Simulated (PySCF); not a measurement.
# CI⁺: changing the method

Aim: see what other levels and later steps give for CI⁺.

Program: PySCF 2.14.0. Level of theory: method and basis as typed in the scripts. These are calculated values, not measurements.

6 further runs of the same task are left out: 1 for a known fault of the program, 5 that didn't finish.

**1. The starting structure**

CI⁺: 2 atoms, charge 1, spin multiplicity 1.

Bond lengths: C1–I2 2.226 Å.

**2. Base script**

input.py reads:

```python
from pyscf import gto, scf, mp

mol = gto.M(
    atom='C 0 0 0; I 0 0 2.226',
    basis='x2c-svpall',
    charge=1,
    spin=0,
    verbose=4,
)
mf = scf.RHF(mol)
mf = mf.sfx2c1e()
mf.kernel()
mp.MP2(mf, frozen=19).kernel()
mf.dip_moment()
print('orbital energies (hartree):', mf.mo_energy[..., max(0, mol.nelec[1]-3):mol.nelec[0]+3].round(4))
```

Command:

```
> OMP_NUM_THREADS=1 python input.py
```

What it wrote:

```text
PySCF version 2.14.0

[INPUT] verbose = 4
[INPUT] num. atoms = 2
[INPUT] num. electrons = 58
[INPUT] charge = 1
[INPUT] spin (= nelec alpha-beta = 2S) = 0
[INPUT] symmetry False subgroup None
[INPUT] Mole.unit = angstrom
[INPUT] Symbol           X                Y                Z      unit          X                Y                Z       unit  Magmom
[INPUT]  1 C      0.000000000000   0.000000000000   0.000000000000 AA    0.000000000000   0.000000000000   0.000000000000 Bohr   0.0
[INPUT]  2 I      0.000000000000   0.000000000000   2.226000000000 AA    0.000000000000   0.000000000000   4.206530353282 Bohr   0.0

nuclear repulsion = 75.5967444171429
number of shells = 6
number of NR pGTOs = 129
number of NR cGTOs = 50
basis = x2c-svpall
ecp = {}

******** <class 'pyscf.x2c.sfx2c1e.sfX2C1eRHF'> ********
method = sfX2C1eRHF
initial guess = minao
damping factor = 0
level_shift factor = 0
DIIS = <class 'pyscf.scf.diis.CDIIS'>
diis_start_cycle = 1
diis_space = 8
diis_damp = 0
SCF conv_tol = 1e-09
SCF conv_tol_grad = None
SCF max_cycles = 50
direct_scf = True
direct_scf_tol = 1e-13

******** <class 'pyscf.x2c.sfx2c1e.SpinFreeX2CHelper'> ********
approx = 1e
xuncontract = 1
Set gradient conv threshold to 3.16228e-05
Initial guess from minao.
init E= -7149.34635475633
  HOMO = -0.321442911445494  LUMO = -0.0476307177806651  gap/eV = 7.45081
cycle= 1 E= -7149.14469096747  delta_E= 0.202  |g|= 0.662  |ddm|= 1.43
  HOMO = -0.673183928419331  LUMO = -0.483416246992132  gap/eV = 5.16384
cycle= 2 E= -7148.00653552842  delta_E= 1.14  |g|= 2.12  |ddm|= 2.74
  HOMO = -0.648241952361947  LUMO = -0.37769890944588  gap/eV = 7.36185
cycle= 3 E= -7149.38118267751  delta_E= -1.37  |g|= 0.168  |ddm|= 1.76
  HOMO = -0.654490822043362  LUMO = -0.29554890954508  gap/eV = 9.76731
cycle= 4 E= -7149.3961623994  delta_E= -0.015  |g|= 0.042  |ddm|= 0.27
  HOMO = -0.655662753670859  LUMO = -0.284186206781958  gap/eV = 10.10839
cycle= 5 E= -7149.39921655687  delta_E= -0.00305  |g|= 0.0282  |ddm|= 0.143
  HOMO = -0.653886638762521  LUMO = -0.283785896164314  gap/eV = 10.07095
cycle= 6 E= -7149.40108988361  delta_E= -0.00187  |g|= 0.0138  |ddm|= 0.145
  HOMO = -0.655981152987657  LUMO = -0.282102522662315  gap/eV = 10.17376
cycle= 7 E= -7149.40160987216  delta_E= -0.00052  |g|= 0.00304  |ddm|= 0.107
  HOMO = -0.655438905461727  LUMO = -0.281246528870569  gap/eV = 10.18229
cycle= 8 E= -7149.40162663446  delta_E= -1.68e-05  |g|= 0.000631  |ddm|= 0.0188
  HOMO = -0.655397702139679  LUMO = -0.281165102018828  gap/eV = 10.18339
cycle= 9 E= -7149.40162704791  delta_E= -4.13e-07  |g|= 0.000161  |ddm|= 0.00248
  HOMO = -0.65538675483282  LUMO = -0.281183065723972  gap/eV = 10.18260
cycle= 10 E= -7149.40162706773  delta_E= -1.98e-08  |g|= 2.69e-05  |ddm|= 0.000728
  HOMO = -0.65538573649498  LUMO = -0.281180163771288  gap/eV = 10.18265
cycle= 11 E= -7149.40162706836  delta_E= -6.25e-10  |g|= 5.06e-06  |ddm|= 0.000139
  HOMO = -0.655385541766294  LUMO = -0.281182086984562  gap/eV = 10.18259
Extra cycle  E= -7149.40162706838  delta_E= -1.73e-11  |g|= 3.54e-06  |ddm|= 1.41e-05
converged SCF energy = -7149.40162706838

******** <class 'pyscf.mp.mp2.RMP2'> ********
nocc = 10, nmo = 31
frozen orbitals 19
E(RMP2) = -7149.61860630199  E_corr = -0.216979233615751
E(SCS-RMP2) = -7149.61286609832  E_corr = -0.211239029949255
E_corr(same-spin) = -0.0566954427572848
E_corr(oppo-spin) = -0.160283790858467
Dipole moment(X, Y, Z, Debye): -0.00000,  0.00000,  6.87127
orbital energies (hartree): [-0.7283 -0.6554 -0.6554 -0.2812 -0.2812 -0.2038]
```

Wall time 1.2 s (1 thread of Intel Xeon Platinum 8559C, shared host); peak memory 0.14 GiB.

In short: E(SCF) = -7149.401627 Eh, 11 cycles, E(MP2) − E(SCF) = -0.21698 Eh.

The bond length is a typed value, not an optimised one. The dipole of an ion depends on the origin.

**3. SCF alone**

Variant 1 changes step after the SCF: mp2 → none.

input.py: that of step 2 with these lines changed.

```diff
@@ -1,2 +1,2 @@
-from pyscf import gto, scf, mp
+from pyscf import gto, scf
 
@@ -12,3 +12,2 @@
 mf.kernel()
-mp.MP2(mf, frozen=19).kernel()
 mf.dip_moment()
```

Command:

```
> OMP_NUM_THREADS=1 python input.py
```

What it wrote, cut to the lines that bear on the results:

```text
[lines on the frontier levels of each cycle are left out]
[... 40 set-up lines left out, the same as in an earlier log ...]
init E= -7149.34635475633
cycle= 1 E= -7149.14469096747  delta_E= 0.202  |g|= 0.662  |ddm|= 1.43
cycle= 2 E= -7148.00653552842  delta_E= 1.14  |g|= 2.12  |ddm|= 2.74
cycle= 3 E= -7149.38118267751  delta_E= -1.37  |g|= 0.168  |ddm|= 1.76
cycle= 4 E= -7149.3961623994  delta_E= -0.015  |g|= 0.042  |ddm|= 0.27
cycle= 5 E= -7149.39921655687  delta_E= -0.00305  |g|= 0.0282  |ddm|= 0.143
cycle= 6 E= -7149.40108988361  delta_E= -0.00187  |g|= 0.0138  |ddm|= 0.145
cycle= 7 E= -7149.40160987216  delta_E= -0.00052  |g|= 0.00304  |ddm|= 0.107
cycle= 8 E= -7149.40162663446  delta_E= -1.68e-05  |g|= 0.000631  |ddm|= 0.0188
cycle= 9 E= -7149.40162704791  delta_E= -4.13e-07  |g|= 0.000161  |ddm|= 0.00248
cycle= 10 E= -7149.40162706773  delta_E= -1.98e-08  |g|= 2.69e-05  |ddm|= 0.000728
cycle= 11 E= -7149.40162706836  delta_E= -6.25e-10  |g|= 5.06e-06  |ddm|= 0.000139
Extra cycle  E= -7149.40162706838  delta_E= -1.73e-11  |g|= 3.54e-06  |ddm|= 1.41e-05
converged SCF energy = -7149.40162706838
Dipole moment(X, Y, Z, Debye): -0.00000,  0.00000,  6.87127
orbital energies (hartree): [-0.7283 -0.6554 -0.6554 -0.2812 -0.2812 -0.2038]
```

Wall time 1.1 s (1 thread of Intel Xeon Platinum 8559C, shared host).

This run: E(SCF) = -7149.401627 Eh (no change), 11 cycles.

**4. Population analysis**

Variant 2 changes step after the SCF: mp2 → analyze.

input.py reads:

```python
from pyscf import gto, scf

mol = gto.M(
    atom='C 0 0 0; I 0 0 2.226',
    basis='x2c-svpall',
    charge=1,
    spin=0,
    verbose=4,
)
mf = scf.RHF(mol)
mf = mf.sfx2c1e()
mf.kernel()
mf.analyze()
print('orbital energies (hartree):', mf.mo_energy[..., max(0, mol.nelec[1]-3):mol.nelec[0]+3].round(4))
```

Command:

```
> OMP_NUM_THREADS=1 python input.py
```

What it wrote:

```text
[... 40 set-up lines left out, the same as in an earlier log ...]
init E= -7149.34635475633
  HOMO = -0.321442911445494  LUMO = -0.0476307177806651  gap/eV = 7.45081
cycle= 1 E= -7149.14469096747  delta_E= 0.202  |g|= 0.662  |ddm|= 1.43
  HOMO = -0.673183928419331  LUMO = -0.483416246992132  gap/eV = 5.16384
cycle= 2 E= -7148.00653552842  delta_E= 1.14  |g|= 2.12  |ddm|= 2.74
  HOMO = -0.648241952361947  LUMO = -0.37769890944588  gap/eV = 7.36185
cycle= 3 E= -7149.38118267751  delta_E= -1.37  |g|= 0.168  |ddm|= 1.76
  HOMO = -0.654490822043362  LUMO = -0.29554890954508  gap/eV = 9.76731
cycle= 4 E= -7149.3961623994  delta_E= -0.015  |g|= 0.042  |ddm|= 0.27
  HOMO = -0.655662753670859  LUMO = -0.284186206781958  gap/eV = 10.10839
cycle= 5 E= -7149.39921655687  delta_E= -0.00305  |g|= 0.0282  |ddm|= 0.143
  HOMO = -0.653886638762521  LUMO = -0.283785896164314  gap/eV = 10.07095
cycle= 6 E= -7149.40108988361  delta_E= -0.00187  |g|= 0.0138  |ddm|= 0.145
  HOMO = -0.655981152987657  LUMO = -0.282102522662315  gap/eV = 10.17376
cycle= 7 E= -7149.40160987216  delta_E= -0.00052  |g|= 0.00304  |ddm|= 0.107
  HOMO = -0.655438905461727  LUMO = -0.281246528870569  gap/eV = 10.18229
cycle= 8 E= -7149.40162663446  delta_E= -1.68e-05  |g|= 0.000631  |ddm|= 0.0188
  HOMO = -0.655397702139679  LUMO = -0.281165102018828  gap/eV = 10.18339
cycle= 9 E= -7149.40162704791  delta_E= -4.13e-07  |g|= 0.000161  |ddm|= 0.00248
  HOMO = -0.65538675483282  LUMO = -0.281183065723972  gap/eV = 10.18260
cycle= 10 E= -7149.40162706773  delta_E= -1.98e-08  |g|= 2.69e-05  |ddm|= 0.000728
  HOMO = -0.65538573649498  LUMO = -0.281180163771288  gap/eV = 10.18265
cycle= 11 E= -7149.40162706836  delta_E= -6.25e-10  |g|= 5.06e-06  |ddm|= 0.000139
  HOMO = -0.655385541766294  LUMO = -0.281182086984562  gap/eV = 10.18259
Extra cycle  E= -7149.40162706838  delta_E= -1.73e-11  |g|= 3.54e-06  |ddm|= 1.41e-05
converged SCF energy = -7149.40162706838
**** SCF Summaries ****
Total Energy =                       -7149.401627068376001
Nuclear Repulsion Energy =              75.596744417142872
One-electron Energy =                -9933.235046748555760
Two-electron Energy =                 2708.236675263036886
Two-electron Coulomb Energy =         2893.125969799101767
DFT Exchange-Correlation Energy =     -184.889294536064881
HOMO-LUMO gap [eV] =                    10.182594658083344
**** MO energy ****
MO #1   energy= -1225.25038342337  occ= 2
MO #2   energy= -193.227239775524  occ= 2
MO #3   energy= -173.379937761105  occ= 2
MO #4   energy= -173.379089156851  occ= 2
MO #5   energy= -173.379089156845  occ= 2
MO #6   energy= -40.8391949982956  occ= 2
MO #7   energy= -34.2321199610823  occ= 2
MO #8   energy= -34.2276449829983  occ= 2
MO #9   energy= -34.2276449829902  occ= 2
MO #10  energy= -24.2780853092922  occ= 2
MO #11  energy= -24.2765030582394  occ= 2
MO #12  energy= -24.2765030582333  occ= 2
MO #13  energy= -24.27211845137    occ= 2
MO #14  energy= -24.2721184513663  occ= 2
MO #15  energy= -11.7876726502508  occ= 2
MO #16  energy= -8.0679579707038   occ= 2
MO #17  energy= -5.90398479881343  occ= 2
MO #18  energy= -5.89084336296959  occ= 2
MO #19  energy= -5.89084336295171  occ= 2
MO #20  energy= -2.6173082561653   occ= 2
MO #21  energy= -2.61066984157803  occ= 2
MO #22  energy= -2.61066984149417  occ= 2
MO #23  energy= -2.59574785137534  occ= 2
MO #24  energy= -2.59574785137051  occ= 2
MO #25  energy= -1.22646884968282  occ= 2
MO #26  energy= -1.02614680008739  occ= 2
MO #27  energy= -0.72829292382945  occ= 2
MO #28  energy= -0.655385541786852 occ= 2
MO #29  energy= -0.655385541766294 occ= 2
MO #30  energy= -0.281182086984562 occ= 0
MO #31  energy= -0.281182086971558 occ= 0
MO #32  energy= -0.203826277864212 occ= 0
MO #33  energy= 0.138482110608247  occ= 0
MO #34  energy= 0.265896814045834  occ= 0
MO #35  energy= 0.265896814055153  occ= 0
MO #36  energy= 0.26633544302403   occ= 0
MO #37  energy= 0.266335443030304  occ= 0
MO #38  energy= 0.294630637817759  occ= 0
MO #39  energy= 0.368236077072834  occ= 0
MO #40  energy= 0.421448085416603  occ= 0
MO #41  energy= 0.421448085434045  occ= 0
MO #42  energy= 0.489009588506536  occ= 0
MO #43  energy= 0.498736534320613  occ= 0
MO #44  energy= 0.498736534333953  occ= 0
MO #45  energy= 0.652243679520798  occ= 0
MO #46  energy= 1.5990884697615    occ= 0
MO #47  energy= 1.59908846976767   occ= 0
MO #48  energy= 1.65241464550347   occ= 0
MO #49  energy= 1.65241464551673   occ= 0
MO #50  energy= 1.87910774838404   occ= 0
 ** Mulliken pop on meta-lowdin orthogonal AOs  **
 ** Mulliken pop  **
pop of  0 C 1s            1.99999
pop of  0 C 2s            1.89651
pop of  0 C 3s            0.00196
pop of  0 C 2px           0.19812
pop of  0 C 2py           0.19812
pop of  0 C 2pz           1.23126
pop of  0 C 3px           0.00075
pop of  0 C 3py           0.00075
pop of  0 C 3pz           0.00091
pop of  0 C 3dxy          0.00000
pop of  0 C 3dyz          0.00085
pop of  0 C 3dz^2         0.00462
pop of  0 C 3dxz          0.00085
pop of  0 C 3dx2-y2       0.00000
pop of  1 I 1s            2.00000
pop of  1 I 2s            2.00000
pop of  1 I 3s            2.00000
pop of  1 I 4s            2.00000
pop of  1 I 5s            1.93468
pop of  1 I 6s            0.00203
pop of  1 I 2px           2.00000
pop of  1 I 2py           2.00000
pop of  1 I 2pz           2.00000
pop of  1 I 3px           2.00000
pop of  1 I 3py           2.00000
pop of  1 I 3pz           2.00000
pop of  1 I 4px           2.00000
pop of  1 I 4py           2.00000
pop of  1 I 4pz           1.99999
pop of  1 I 5px           1.79362
pop of  1 I 5py           1.79362
pop of  1 I 5pz           0.90736
pop of  1 I 6px           0.00219
pop of  1 I 6py           0.00219
pop of  1 I 6pz           0.00755
pop of  1 I 3dxy          2.00000
pop of  1 I 3dyz          2.00000
pop of  1 I 3dz^2         1.99999
pop of  1 I 3dxz          2.00000
pop of  1 I 3dx2-y2       2.00000
pop of  1 I 4dxy          1.99998
pop of  1 I 4dyz          1.99996
pop of  1 I 4dz^2         1.99982
pop of  1 I 4dxz          1.99996
pop of  1 I 4dx2-y2       1.99998
pop of  1 I 5dxy          0.00002
pop of  1 I 5dyz          0.00451
pop of  1 I 5dz^2         0.01333
pop of  1 I 5dxz          0.00451
pop of  1 I 5dx2-y2       0.00002
 ** Mulliken atomic charges  **
charge of    0C =      0.46531
charge of    1I =      0.53469
Dipole moment(X, Y, Z, Debye): -0.00000,  0.00000,  6.87127
orbital energies (hartree): [-0.7283 -0.6554 -0.6554 -0.2812 -0.2812 -0.2038]
```

Wall time 1.2 s (1 thread of Intel Xeon Platinum 8559C, shared host).

This run: E(SCF) = -7149.401627 Eh (no change), 11 cycles.

**5. UHF**

Variant 3 changes SCF type: RHF → UHF.

input.py reads:

```python
from pyscf import gto, scf, mp

mol = gto.M(
    atom='C 0 0 0; I 0 0 2.226',
    basis='x2c-svpall',
    charge=1,
    spin=0,
    verbose=4,
)
mf = scf.UHF(mol)
mf = mf.sfx2c1e()
mf.kernel()
mp.MP2(mf, frozen=19).kernel()
mf.dip_moment()
print('orbital energies (hartree):', [e[max(0, n-3):n+3].round(4) for e, n in zip(mf.mo_energy, mol.nelec)])
```

Command:

```
> OMP_NUM_THREADS=1 python input.py
```

What it wrote:

```text
[... 20 set-up lines left out, the same as in an earlier log ...]
******** <class 'pyscf.x2c.sfx2c1e.sfX2C1eUHF'> ********
method = sfX2C1eUHF
[... 12 set-up lines left out, the same as in an earlier log ...]
number electrons alpha = 29  beta = 29
[... 5 set-up lines left out, the same as in an earlier log ...]
init E= -7149.32159131094
[... the frontier-level lines of each cycle are left out ...]
cycle= 1 E= -7149.14838995422  delta_E= 0.173  |g|= 0.464  |ddm|= 0.999
cycle= 2 E= -7148.03136467669  delta_E= 1.12  |g|= 1.49  |ddm|= 1.93
cycle= 3 E= -7149.38141163046  delta_E= -1.35  |g|= 0.118  |ddm|= 1.23
cycle= 4 E= -7149.39624883846  delta_E= -0.0148  |g|= 0.0295  |ddm|= 0.191
cycle= 5 E= -7149.39925663244  delta_E= -0.00301  |g|= 0.0198  |ddm|=  0.1
cycle= 6 E= -7149.40109191893  delta_E= -0.00184  |g|= 0.00975  |ddm|= 0.101
cycle= 7 E= -7149.40160962945  delta_E= -0.000518  |g|= 0.00214  |ddm|= 0.0752
cycle= 8 E= -7149.40162630569  delta_E= -1.67e-05  |g|= 0.000456  |ddm|= 0.0133
cycle= 9 E= -7149.40162677911  delta_E= -4.73e-07  |g|= 0.000154  |ddm|= 0.00178
cycle= 10 E= -7149.40162685832  delta_E= -7.92e-08  |g|= 9.39e-05  |ddm|= 0.000659
cycle= 11 E= -7149.4016269244  delta_E= -6.61e-08  |g|= 7.67e-05  |ddm|= 0.000553
cycle= 12 E= -7149.40162705299  delta_E= -1.29e-07  |g|= 2.58e-05  |ddm|= 0.00183
cycle= 13 E= -7149.40162706114  delta_E= -8.16e-09  |g|= 1.24e-05  |ddm|= 0.000445
cycle= 14 E= -7149.40162706191  delta_E= -7.64e-10  |g|= 1.15e-05  |ddm|= 5.63e-05
Extra cycle  E= -7149.40162706236  delta_E= -4.49e-10  |g|= 1.11e-05  |ddm|= 3.06e-05
converged SCF energy = -7149.40162706236  <S^2> = 6.6535248e-07  2S+1 = 1.0000013

******** <class 'pyscf.mp.ump2.UMP2'> ********
nocc = (np.int64(10), np.int64(10)), nmo = (31, 31)
frozen orbitals 19
E(UMP2) = -7149.61860484809  E_corr = -0.21697778573822
E(SCS-UMP2) = -7149.61286481407  E_corr = -0.211237751716913
E_corr(same-spin) = -0.056694912887251
E_corr(oppo-spin) = -0.160282872850969
Dipole moment(X, Y, Z, Debye): -0.00000,  0.00000,  6.87123
orbital energies (hartree): [array([-0.7283, -0.6554, -0.6554, -0.2812, -0.2812, -0.2038]), array([-0.7282, -0.6554, -0.6554, -0.2812, -0.2812, -0.2038])]
```

Wall time 1.3 s (1 thread of Intel Xeon Platinum 8559C, shared host).

Result: E(SCF) = -7149.401627 Eh (no change), 14 cycles, E(MP2) − E(SCF) = -0.21698 Eh.

[end of part 1 of 3]
